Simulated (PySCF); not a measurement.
# NaSe⁺ (triplet): the SCF solver's settings

The same problem is solved with other solver options, one edit a run.

Method: method and basis as typed in the scripts; program: PySCF 2.14.0.

1 further run of the same task is left out (it didn't finish).

### Step 1. Starting geometry

NaSe⁺ (triplet): 2 atoms, charge 1, spin multiplicity 3.

Bond lengths: Na1–Se2 2.984 Å.

### Step 2. The run that the others are compared with

File input.py:

```python
from pyscf import gto, scf

mol = gto.M(
    atom='Na 0 0 0; Se 0 0 2.984',
    basis='sto-3g',
    charge=1,
    spin=2,
    verbose=4,
)
mf = scf.UHF(mol)
mf.kernel()
mf.dip_moment()
print('orbital energies (hartree):', [e[max(0, n-3):n+3].round(4) for e, n in zip(mf.mo_energy, mol.nelec)])
```

Run with:

```sh
> python input.py
```

The log of this run is left out.

In short: E(SCF) = -2533.339796 Eh, 7 cycles, ⟨S²⟩ = 2.001.

The bond length is a typed value, not an optimised one. The dipole of an ion depends on the origin. The triplet is typed in the script; nothing here shows that it is the ground state.

### Step 3. Initial guess chk

Run 1 changes initial guess: minao → chk.

input.py: that of step 2 with these lines changed.

```diff
@@ -10,2 +10,3 @@
 mf = scf.UHF(mol)
+mf.init_guess = 'chk'
 mf.kernel()
```

Run with:

```sh
> python input.py
```

Standard output:

```text
PySCF version 2.14.0

[INPUT] verbose = 4
[INPUT] num. atoms = 2
[INPUT] num. electrons = 44
[INPUT] charge = 1
[INPUT] spin (= nelec alpha-beta = 2S) = 2
[INPUT] symmetry False subgroup None
[INPUT] Mole.unit = angstrom
[INPUT] Symbol           X                Y                Z      unit          X                Y                Z       unit  Magmom
[INPUT]  1 Na     0.000000000000   0.000000000000   0.000000000000 AA    0.000000000000   0.000000000000   0.000000000000 Bohr   0.0
[INPUT]  2 Se     0.000000000000   0.000000000000   2.984000000000 AA    0.000000000000   0.000000000000   5.638942755702 Bohr   0.0

nuclear repulsion = 66.3244895724129
number of shells = 13
number of NR pGTOs = 81
number of NR cGTOs = 27
basis = sto-3g
ecp = {}

******** <class 'pyscf.scf.uhf.UHF'> ********
method = UHF
initial guess = chk
damping factor = 0
level_shift factor = 0
DIIS = <class 'pyscf.scf.diis.CDIIS'>
diis_start_cycle = 1
diis_space = 8
diis_damp = 0
SCF conv_tol = 1e-09
SCF conv_tol_grad = None
SCF max_cycles = 50
direct_scf = True
direct_scf_tol = 1e-13
number electrons alpha = 23  beta = 21
Set gradient conv threshold to 3.16228e-05

init E= -2529.45264363554
[... the frontier-level lines of each cycle are left out ...]

cycle= 1 E= -2533.33450539611  delta_E= -3.88  |g|= 0.117  |ddm|= 1.41
cycle= 2 E= -2533.33957036595  delta_E= -0.00506  |g|= 0.02  |ddm|= 0.112
cycle= 3 E= -2533.33977923931  delta_E= -0.000209  |g|= 0.00372  |ddm|= 0.0218
cycle= 4 E= -2533.33979507003  delta_E= -1.58e-05  |g|= 0.000825  |ddm|= 0.00809
cycle= 5 E= -2533.33979625065  delta_E= -1.18e-06  |g|= 9.7e-05  |ddm|= 0.00284
cycle= 6 E= -2533.33979626946  delta_E= -1.88e-08  |g|= 1.12e-05  |ddm|= 0.000376
cycle= 7 E= -2533.33979626966  delta_E= -2e-10  |g|= 1.13e-06  |ddm|= 3.79e-05
Extra cycle  E= -2533.33979626966  delta_E= -3.64e-12  |g|= 3.03e-07  |ddm|= 2.13e-06
converged SCF energy = -2533.33979626966  <S^2> = 2.0012097  2S+1 = 3.0008064

WARN: System has nonzero charge 1; the dipole moment is origin-dependent.
Location of origin: [0. 0. 0.]

Dipole moment(X, Y, Z, Debye):  0.00000, -0.00000,  0.76780
orbital energies (hartree): [array([-0.5338, -0.5338, -0.4891,  0.1592,  0.4489,  0.4489]), array([-1.733 , -0.7657, -0.4288, -0.026 , -0.026 ,  0.1597])]
```

It took 0.94 s on 1 thread, shared host.

This run: E(SCF) = -2533.339796 Eh (no change), 7 cycles, ⟨S²⟩ = 2.001.

### Step 4. Level shift 0.3 hartree

Run 2 changes level shift: none → 0.3 hartree.

input.py: that of step 2 with these lines changed.

```diff
@@ -10,2 +10,3 @@
 mf = scf.UHF(mol)
+mf.level_shift = 0.3
 mf.kernel()
```

Run with:

```sh
> python input.py
```

Standard output:

```text
[... 22 set-up lines left out, the same as in an earlier log ...]
initial guess = minao
[... 1 set-up line left out, the same as in an earlier log ...]
level_shift factor = 0.3
[... 11 set-up lines left out, the same as in an earlier log ...]
init E= -2529.45264363554
[... the frontier-level lines of each cycle are left out ...]

cycle= 1 E= -2533.33548136838  delta_E= -3.88  |g|= 0.106  |ddm|=  1.4
cycle= 2 E= -2533.33944642883  delta_E= -0.00397  |g|= 0.0195  |ddm|= 0.0772
cycle= 3 E= -2533.33974458895  delta_E= -0.000298  |g|= 0.00616  |ddm|= 0.0252
cycle= 4 E= -2533.33978836588  delta_E= -4.38e-05  |g|= 0.00218  |ddm|= 0.0107
cycle= 5 E= -2533.33979521148  delta_E= -6.85e-06  |g|= 0.00071  |ddm|= 0.00482
cycle= 6 E= -2533.33979614499  delta_E= -9.34e-07  |g|= 0.000233  |ddm|= 0.002
cycle= 7 E= -2533.33979625577  delta_E= -1.11e-07  |g|= 7.65e-05  |ddm|= 0.000721
cycle= 8 E= -2533.33979626807  delta_E= -1.23e-08  |g|= 2.58e-05  |ddm|= 0.00024
cycle= 9 E= -2533.33979626948  delta_E= -1.41e-09  |g|= 8.7e-06  |ddm|= 8.1e-05
cycle= 10 E= -2533.33979626964  delta_E= -1.6e-10  |g|= 2.96e-06  |ddm|= 2.74e-05
Extra cycle  E= -2533.33979626966  delta_E= -2e-11  |g|= 9.56e-07  |ddm|= 9.39e-06
converged SCF energy = -2533.33979626966  <S^2> = 2.0012096  2S+1 = 3.0008063

WARN: System has nonzero charge 1; the dipole moment is origin-dependent.
Location of origin: [0. 0. 0.]

Dipole moment(X, Y, Z, Debye):  0.00000, -0.00000,  0.76780
orbital energies (hartree): [array([-0.5338, -0.5338, -0.4891,  0.1592,  0.4489,  0.4489]), array([-1.733 , -0.7657, -0.4288, -0.026 , -0.026 ,  0.1597])]
```

Wall time 0.95 s (1 thread, shared host).

Outcome: E(SCF) = -2533.339796 Eh (no change), 10 cycles, ⟨S²⟩ = 2.001.

### Step 5. Damping 0.5

Run 3 changes damping: none → 0.5.

input.py: that of step 2 with these lines changed.

```diff
@@ -10,2 +10,4 @@
 mf = scf.UHF(mol)
+mf.damp = 0.5
+mf.diis_start_cycle = 8
 mf.kernel()
```

Run with:

```sh
> python input.py
```

Standard output:

```text
[... 23 set-up lines left out, the same as in an earlier log ...]
damping factor = 0.5
[... 2 set-up lines left out, the same as in an earlier log ...]
diis_start_cycle = 8
[... 9 set-up lines left out, the same as in an earlier log ...]
init E= -2529.45264363554
[... the frontier-level lines of each cycle are left out ...]

cycle= 1 E= -2533.33450539611  delta_E= -3.88  |g|= 0.117  |ddm|= 1.41
cycle= 2 E= -2533.33827087876  delta_E= -0.00377  |g|= 0.0582  |ddm|= 0.0537
cycle= 3 E= -2533.33929061168  delta_E= -0.00102  |g|= 0.0308  |ddm|= 0.0307
cycle= 4 E= -2533.33961444955  delta_E= -0.000324  |g|= 0.0169  |ddm|= 0.0185
cycle= 5 E= -2533.33972729826  delta_E= -0.000113  |g|= 0.00958  |ddm|= 0.0114
cycle= 6 E= -2533.33976906251  delta_E= -4.18e-05  |g|= 0.00555  |ddm|= 0.00719
cycle= 7 E= -2533.33978519956  delta_E= -1.61e-05  |g|= 0.00329  |ddm|= 0.00458
cycle= 8 E= -2533.33979524019  delta_E= -1e-05  |g|= 0.000793  |ddm|= 0.00592
cycle= 9 E= -2533.33979614508  delta_E= -9.05e-07  |g|= 0.000257  |ddm|= 0.00185
cycle= 10 E= -2533.33979626796  delta_E= -1.23e-07  |g|= 3e-05  |ddm|= 0.000927
cycle= 11 E= -2533.33979626961  delta_E= -1.64e-09  |g|= 6.26e-06  |ddm|= 0.000104
cycle= 12 E= -2533.33979626966  delta_E= -5.09e-11  |g|= 9.1e-07  |ddm|= 1.74e-05
Extra cycle  E= -2533.33979626966  delta_E= -2.73e-12  |g|= 2.8e-07  |ddm|= 1.84e-06
converged SCF energy = -2533.33979626966  <S^2> = 2.0012097  2S+1 = 3.0008064

WARN: System has nonzero charge 1; the dipole moment is origin-dependent.
Location of origin: [0. 0. 0.]

Dipole moment(X, Y, Z, Debye):  0.00000, -0.00000,  0.76780
orbital energies (hartree): [array([-0.5338, -0.5338, -0.4891,  0.1592,  0.4489,  0.4489]), array([-1.733 , -0.7657, -0.4288, -0.026 , -0.026 ,  0.1597])]
```

It took 0.98 s on 1 thread, shared host.

Result: E(SCF) = -2533.339796 Eh (no change), 12 cycles, ⟨S²⟩ = 2.001.

The script also starts DIIS later, which adds to the count of cycles.

### Step 6. Damping 0.2

Run 4 changes damping: none → 0.2.

input.py: that of step 2 with these lines changed.

```diff
@@ -10,2 +10,4 @@
 mf = scf.UHF(mol)
+mf.damp = 0.2
+mf.diis_start_cycle = 8
 mf.kernel()
```

Run with:

```sh
> python input.py
```

Standard output:

```text
[... 23 set-up lines left out, the same as in an earlier log ...]
damping factor = 0.2
[... 12 set-up lines left out, the same as in an earlier log ...]
init E= -2529.45264363554
[... the frontier-level lines of each cycle are left out ...]

cycle= 1 E= -2533.33450539611  delta_E= -3.88  |g|= 0.117  |ddm|= 1.41
cycle= 2 E= -2533.33935382932  delta_E= -0.00485  |g|= 0.0271  |ddm|= 0.0879
cycle= 3 E= -2533.33972719023  delta_E= -0.000373  |g|= 0.00869  |ddm|= 0.0281
cycle= 4 E= -2533.33978366906  delta_E= -5.65e-05  |g|= 0.00315  |ddm|= 0.0117
cycle= 5 E= -2533.33979369487  delta_E= -1e-05  |g|= 0.00129  |ddm|= 0.00511
cycle= 6 E= -2533.33979570136  delta_E= -2.01e-06  |g|= 0.000573  |ddm|= 0.00234
cycle= 7 E= -2533.33979613765  delta_E= -4.36e-07  |g|= 0.000267  |ddm|= 0.00111
cycle= 8 E= -2533.33979625215  delta_E= -1.14e-07  |g|= 9.43e-05  |ddm|= 0.000669
cycle= 9 E= -2533.3397962672  delta_E= -1.51e-08  |g|= 3.47e-05  |ddm|= 0.000245
cycle= 10 E= -2533.33979626965  delta_E= -2.45e-09  |g|= 1.88e-06  |ddm|= 0.000144
cycle= 11 E= -2533.33979626966  delta_E= -5.46e-12  |g|= 9.81e-08  |ddm|= 6.31e-06
Extra cycle  E= -2533.33979626966  delta_E= 4.55e-13  |g|= 2.57e-08  |ddm|= 1.74e-07
converged SCF energy = -2533.33979626966  <S^2> = 2.0012098  2S+1 = 3.0008064

WARN: System has nonzero charge 1; the dipole moment is origin-dependent.
Location of origin: [0. 0. 0.]

Dipole moment(X, Y, Z, Debye):  0.00000, -0.00000,  0.76780
orbital energies (hartree): [array([-0.5338, -0.5338, -0.4891,  0.1592,  0.4489,  0.4489]), array([-1.733 , -0.7657, -0.4288, -0.026 , -0.026 ,  0.1597])]
```

Wall time 0.99 s (1 thread, shared host).

Outcome: E(SCF) = -2533.339796 Eh (no change), 11 cycles, ⟨S²⟩ = 2.001.

The script also starts DIIS later, which adds to the count of cycles.

### Step 7. Damping 0.95

Run 5 changes damping: none → 0.95.

input.py: that of step 2 with these lines changed.

```diff
@@ -10,2 +10,4 @@
 mf = scf.UHF(mol)
+mf.damp = 0.95
+mf.diis_start_cycle = 8
 mf.kernel()
```

Run with:

```sh
> python input.py
```

Standard output:

```text
[... 23 set-up lines left out, the same as in an earlier log ...]
damping factor = 0.95
[... 12 set-up lines left out, the same as in an earlier log ...]
init E= -2529.45264363554
[... the frontier-level lines of each cycle are left out ...]

cycle= 1 E= -2533.33450539611  delta_E= -3.88  |g|= 0.117  |ddm|= 1.41
cycle= 2 E= -2533.33499163436  delta_E= -0.000486  |g|= 0.111  |ddm|= 0.00522
cycle= 3 E= -2533.33543015874  delta_E= -0.000439  |g|= 0.105  |ddm|= 0.005
cycle= 4 E= -2533.3358260488  delta_E= -0.000396  |g|= 0.0999  |ddm|= 0.00479
cycle= 5 E= -2533.33618378687  delta_E= -0.000358  |g|= 0.0948  |ddm|= 0.00459
cycle= 6 E= -2533.33650733671  delta_E= -0.000324  |g|= 0.0901  |ddm|= 0.0044
cycle= 7 E= -2533.33680021061  delta_E= -0.000293  |g|= 0.0856  |ddm|= 0.00421
cycle= 8 E= -2533.33966127662  delta_E= -0.00286  |g|= 0.0145  |ddm|= 0.0858
cycle= 9 E= -2533.33978597943  delta_E= -0.000125  |g|= 0.00303  |ddm|= 0.0183
cycle= 10 E= -2533.33979501635  delta_E= -9.04e-06  |g|= 0.000894  |ddm|= 0.00554
cycle= 11 E= -2533.33979623596  delta_E= -1.22e-06  |g|= 0.00013  |ddm|= 0.00269
cycle= 12 E= -2533.33979626911  delta_E= -3.31e-08  |g|= 1.77e-05  |ddm|= 0.000493
cycle= 13 E= -2533.33979626966  delta_E= -5.49e-10  |g|= 1.22e-06  |ddm|= 6.55e-05
Extra cycle  E= -2533.33979626966  delta_E= -1.82e-12  |g|= 3.34e-07  |ddm|= 2.31e-06
converged SCF energy = -2533.33979626966  <S^2> = 2.0012097  2S+1 = 3.0008064

WARN: System has nonzero charge 1; the dipole moment is origin-dependent.
Location of origin: [0. 0. 0.]

Dipole moment(X, Y, Z, Debye): -0.00000, -0.00000,  0.76780
orbital energies (hartree): [array([-0.5338, -0.5338, -0.4891,  0.1592,  0.4489,  0.4489]), array([-1.733 , -0.7657, -0.4288, -0.026 , -0.026 ,  0.1597])]
```

Wall time 0.99 s (1 thread, shared host).

Result: E(SCF) = -2533.339796 Eh (no change), 13 cycles, ⟨S²⟩ = 2.001.

The script also starts DIIS later, which adds to the count of cycles.

### Step 8. Initial guess atom

Run 6 changes initial guess: minao → atom.

input.py: that of step 2 with these lines changed.

```diff
@@ -10,2 +10,3 @@
 mf = scf.UHF(mol)
+mf.init_guess = 'atom'
 mf.kernel()
```

Run with:

```sh
> python input.py
```

Standard output:

```text
[... 22 set-up lines left out, the same as in an earlier log ...]
initial guess = atom
[... 13 set-up lines left out, the same as in an earlier log ...]
Spherically averaged atomic HF for {'Se', 'Na'}
[... 1 set-up line left out, the same as in an earlier log ...]
******** <class 'pyscf.scf.atom_hf.AtomSphAverageRHF'> ********
method = AtomSphAverageRHF
[... 12 set-up lines left out, the same as in an earlier log ...]
atom = Na
[... 1 set-up line left out, the same as in an earlier log ...]
Initial guess from minao.
init E= -159.622962727058
cycle= 1 E= -159.559324945741  delta_E= 0.0636  |g|=    0  |ddm|= 0.91
cycle= 2 E= -159.56099495795  delta_E= -0.00167  |g|=    0  |ddm|= 0.0801
cycle= 3 E= -159.561075339851  delta_E= -8.04e-05  |g|=    0  |ddm|= 0.0137
cycle= 4 E= -159.561075502871  delta_E= -1.63e-07  |g|=    0  |ddm|= 0.000611
cycle= 5 E= -159.561075502878  delta_E= -7.22e-12  |g|=    0  |ddm|= 3.41e-06
Extra cycle  E= -159.561075502878  delta_E= 5.68e-14  |g|=    0  |ddm|= 4.34e-08
Atomic HF for atom  Na  converged. SCF energy = -159.561075502878

******** <class 'pyscf.scf.atom_hf.AtomSphAverageRHF'> ********
method = AtomSphAverageRHF
initial guess = minao
damping factor = 0
level_shift factor = 0
DIIS = <class 'pyscf.scf.diis.CDIIS'>
diis_start_cycle = 1
diis_space = 8
diis_damp = 0
SCF conv_tol = 1e-09
SCF conv_tol_grad = None
SCF max_cycles = 50
direct_scf = True
direct_scf_tol = 1e-13
atom = Se
Set gradient conv threshold to 3.16228e-05
Initial guess from minao.
init E= -2369.76504991725
cycle= 1 E= -2373.21754853081  delta_E= -3.45  |g|=    0  |ddm|= 0.226
cycle= 2 E= -2373.21853932608  delta_E= -0.000991  |g|=    0  |ddm|= 0.0186
cycle= 3 E= -2373.21853978907  delta_E= -4.63e-07  |g|=    0  |ddm|= 0.000409
cycle= 4 E= -2373.21853978907  delta_E= -4.55e-13  |g|=    0  |ddm|= 1.25e-07
Extra cycle  E= -2373.21853978907  delta_E= 9.09e-13  |g|=    0  |ddm|= 4.37e-10
Atomic HF for atom  Se  converged. SCF energy = -2373.21853978907

init E= -2532.78875448256
[... the frontier-level lines of each cycle are left out ...]

cycle= 1 E= -2533.33138820273  delta_E= -0.543  |g|= 0.14  |ddm|= 1.76
cycle= 2 E= -2533.33942833457  delta_E= -0.00804  |g|= 0.0306  |ddm|= 0.133
cycle= 3 E= -2533.33978274507  delta_E= -0.000354  |g|= 0.00327  |ddm|= 0.0228
cycle= 4 E= -2533.33979578402  delta_E= -1.3e-05  |g|= 0.000496  |ddm|= 0.00777
cycle= 5 E= -2533.33979625776  delta_E= -4.74e-07  |g|= 7.65e-05  |ddm|= 0.00174
cycle= 6 E= -2533.33979626962  delta_E= -1.19e-08  |g|= 5.57e-06  |ddm|= 0.000314
cycle= 7 E= -2533.33979626966  delta_E= -4.23e-11  |g|= 4.81e-07  |ddm|= 1.75e-05
Extra cycle  E= -2533.33979626966  delta_E= 4.55e-13  |g|= 1.37e-07  |ddm|= 5.55e-07
converged SCF energy = -2533.33979626966  <S^2> = 2.0012098  2S+1 = 3.0008064

WARN: System has nonzero charge 1; the dipole moment is origin-dependent.
Location of origin: [0. 0. 0.]

Dipole moment(X, Y, Z, Debye): -0.00000,  0.00000,  0.76780
orbital energies (hartree): [array([-0.5338, -0.5338, -0.4891,  0.1592,  0.4489,  0.4489]), array([-1.733 , -0.7657, -0.4288, -0.026 , -0.026 ,  0.1597])]
```

It took 0.99 s on 1 thread, shared host.

This run: E(SCF) = -2533.339796 Eh (no change), 7 cycles, ⟨S²⟩ = 2.001.

### Step 9. Side by side

```csv
run,E(SCF) (hartree),from base (eV),cycles,"gap, α spin (eV)"
base,-2533.339796,0,7,17.64
initial guess chk,-2533.339796,0.0000,7,17.64
level shift 0.3 hartree,-2533.339796,0.0000,10,17.64
damping 0.5,-2533.339796,0.0000,12,17.64
damping 0.2,-2533.339796,0.0000,11,17.64
damping 0.95,-2533.339796,0.0000,13,17.64
initial guess atom,-2533.339796,0.0000,7,17.64
```

Wall time on 1 thread, shared host, start-up included: base 1 s; initial guess chk 0.94 s; level shift 0.3 hartree 0.95 s; damping 0.5 0.98 s; damping 0.2 0.99 s; damping 0.95 0.99 s; initial guess atom 0.99 s.

Distance from each run's final energy (log10 hartree) by cycle:

```csv
run,cycle 1,cycle 2,cycle 3,cycle 5,cycle 8,cycle 12
base,-2.3,-3.6,-4.8,-7.7,done,done
initial guess chk,-2.3,-3.6,-4.8,-7.7,done,done
level shift 0.3 hartree,-2.4,-3.5,-4.3,-6.0,-8.8,done
damping 0.5,-2.3,-2.8,-3.3,-4.2,-6.0,< -11
damping 0.2,-2.3,-3.4,-4.2,-5.6,-7.8,done
damping 0.95,-2.3,-2.3,-2.4,-2.4,-3.9,-9.3
initial guess atom,-2.1,-3.4,-4.9,-7.9,done,done
```

**Reading.** With initial guess chk or level shift 0.3 hartree or damping 0.5 or damping 0.2 or damping 0.95 or initial guess atom the SCF ends at the base energy. PySCF falls back to minao for a guess that it doesn't know or can't read, so that run repeats the base. The base needs 7 cycles and the run with damping 0.95 needs 13.
